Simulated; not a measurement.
**CH7AlBFSi: vertical energies of changing the electron count, by script**

Aim: vertical energies of changing the electron count, for CH7AlBFSi, run from a script.

All numbers are computed with an electronic-structure code, driven from Python. Level of theory: Hartree-Fock/def2-SVP.

## Step 1: Starting point

Bond lengths: C1–B2 1.625 Å, B2–F3 1.448 Å, B2–Si4 1.913 Å, Si4–Al5 2.326 Å, C1–H6 1.168 Å, C1–H7 1.071 Å, C1–H8 1.095 Å, Si4–H9 1.480 Å, Si4–H10 1.523 Å, Al5–H11 1.579 Å, Al5–H12 1.582 Å. Angles (14 of 18 angles, heavy atoms first): C1–B2–F3 120.6°, C1–B2–Si4 119.0°, F3–B2–Si4 120.4°, B2–Si4–Al5 115.3°, B2–C1–H6 105.2°, B2–C1–H7 111.5°, B2–C1–H8 110.8°, B2–Si4–H9 107.6°, B2–Si4–H10 107.2°, Al5–Si4–H9 111.3°, Al5–Si4–H10 109.9°, Si4–Al5–H11 117.7°, Si4–Al5–H12 120.7°, H6–C1–H7 109.9°.

No structure file is read: the coordinates are typed or built in the script.

## Step 2: The code

The input, ip.py:

```python
import dft as az


def total_energy(molecule, charge=0, unpaired=0):
    calc = molecule.calculation().basis(gaussian="def2-SVP").functional("hf")
    if charge:
        calc = calc.charge(charge)
    if unpaired:
        calc = calc.spin("collinear", total=unpaired)
    return calc.run(threads=1, backend="cpu").report["free_energy_ev"]

molecule = (
    az.Crystal.molecule()
    .atom("C", (1.11, 0.2811, 1.4059))
    .atom("B", (-0.4342, -0.2064, 1.2749))
    .atom("F", (-1.2123, -0.5138, 2.4571))
    .atom("Si", (-1.1906, -0.4338, -0.4674))
    .atom("Al", (0.2023, 0.1423, -2.2386))
    .atom("H", (1.1365, 1.3478, 0.9307))
    .atom("H", (1.7734, -0.3708, 0.8754))
    .atom("H", (1.3903, 0.4091, 2.4562))
    .atom("H", (-1.6464, -1.8378, -0.5768))
    .atom("H", (-2.4656, 0.3984, -0.517))
    .atom("H", (1.5916, -0.6001, -2.3527))
    .atom("H", (-0.1782, 1.329, -3.2137))
)

parent = total_energy(molecule, 0, 0)
cation = total_energy(molecule, 1, 1)
print(f"E(N)   = {parent:.5f} eV")
print(f"E(N-1) = {cation:.5f} eV  (1 unpaired)")
print(f"vertical ionisation energy {cation - parent:.3f} eV")
```

## Step 3: The input behind the calls

The package turns the script's settings into the engine's input (first run):

```yaml
crystal:
  periodic: [false, false, false]
  atoms:
    - { symbol: C, position_ang: [1.11, 0.2811, 1.4059] }
    - { symbol: B, position_ang: [-0.4342, -0.2064, 1.2749] }
    - { symbol: F, position_ang: [-1.2123, -0.5138, 2.4571] }
    - { symbol: Si, position_ang: [-1.1906, -0.4338, -0.4674] }
    - { symbol: Al, position_ang: [0.2023, 0.1423, -2.2386] }
    - { symbol: H, position_ang: [1.1365, 1.3478, 0.9307] }
    - { symbol: H, position_ang: [1.7734, -0.3708, 0.8754] }
    - { symbol: H, position_ang: [1.3903, 0.4091, 2.4562] }
    - { symbol: H, position_ang: [-1.6464, -1.8378, -0.5768] }
    - { symbol: H, position_ang: [-2.4656, 0.3984, -0.517] }
    - { symbol: H, position_ang: [1.5916, -0.6001, -2.3527] }
    - { symbol: H, position_ang: [-0.1782, 1.329, -3.2137] }
basis:
  gaussian:
    orbitals: def2-SVP
hamiltonian:
  xc: hf
```

## Step 4: The run

The run is started by

```bash
$ python ip.py
```

Log:

```text
E(N)   = -18956.15068 eV
E(N-1) = -18946.87532 eV  (1 unpaired)
vertical ionisation energy 9.275 eV
```

It took 46 s on 1 thread of AMD EPYC (Zen 3), shared host; peak memory 0.34 GiB.

## Step 5: Inputs of later runs

The engine's inputs for the other runs:

Run 2, against run 1:

```diff
@@ -20,0 +21,4 @@
+magnetization:
+  spin_polarized: true
+  initial_magnetization: 1.0
+total_charge: 1.0
```

Lines on the test bed's own set-up are left out of the output.

## Step 6: What each run gave

One row for each of the 2 runs:

| run | system | unpaired or total moment | energy (eV) | <S²> | SCF cycles | CPU time (s) |
| --- | --- | --- | --- | --- | --- | --- |
| 1 | CH7AlBFSi | not set | -18956.1507 | 0.00 | 14 | 4.2 |
| 2 | CH7AlBFSi, charge +1 | 1 | -18946.8753 | 0.77 | 137 | 26 |

Totals carry meaning only in balanced differences at one level of theory.

## Step 7: Results

| quantity | value |
| --- | --- |
| vertical ionisation energy | 9.275 eV |
| runs compared | 2 |

The ionisation energy is a difference of two total energies at the neutral geometry. At this unrelaxed geometry removing an electron costs 9.28 eV. What to keep in mind:
- The geometry is a force-field or estimated start, not a minimum of this method, and the basis set is short of its limit. All parts are taken at fixed geometry, without zero-point energy. At an unrelaxed start these energies can be a whole eV from those at the minimum, and a small affinity can change sign.
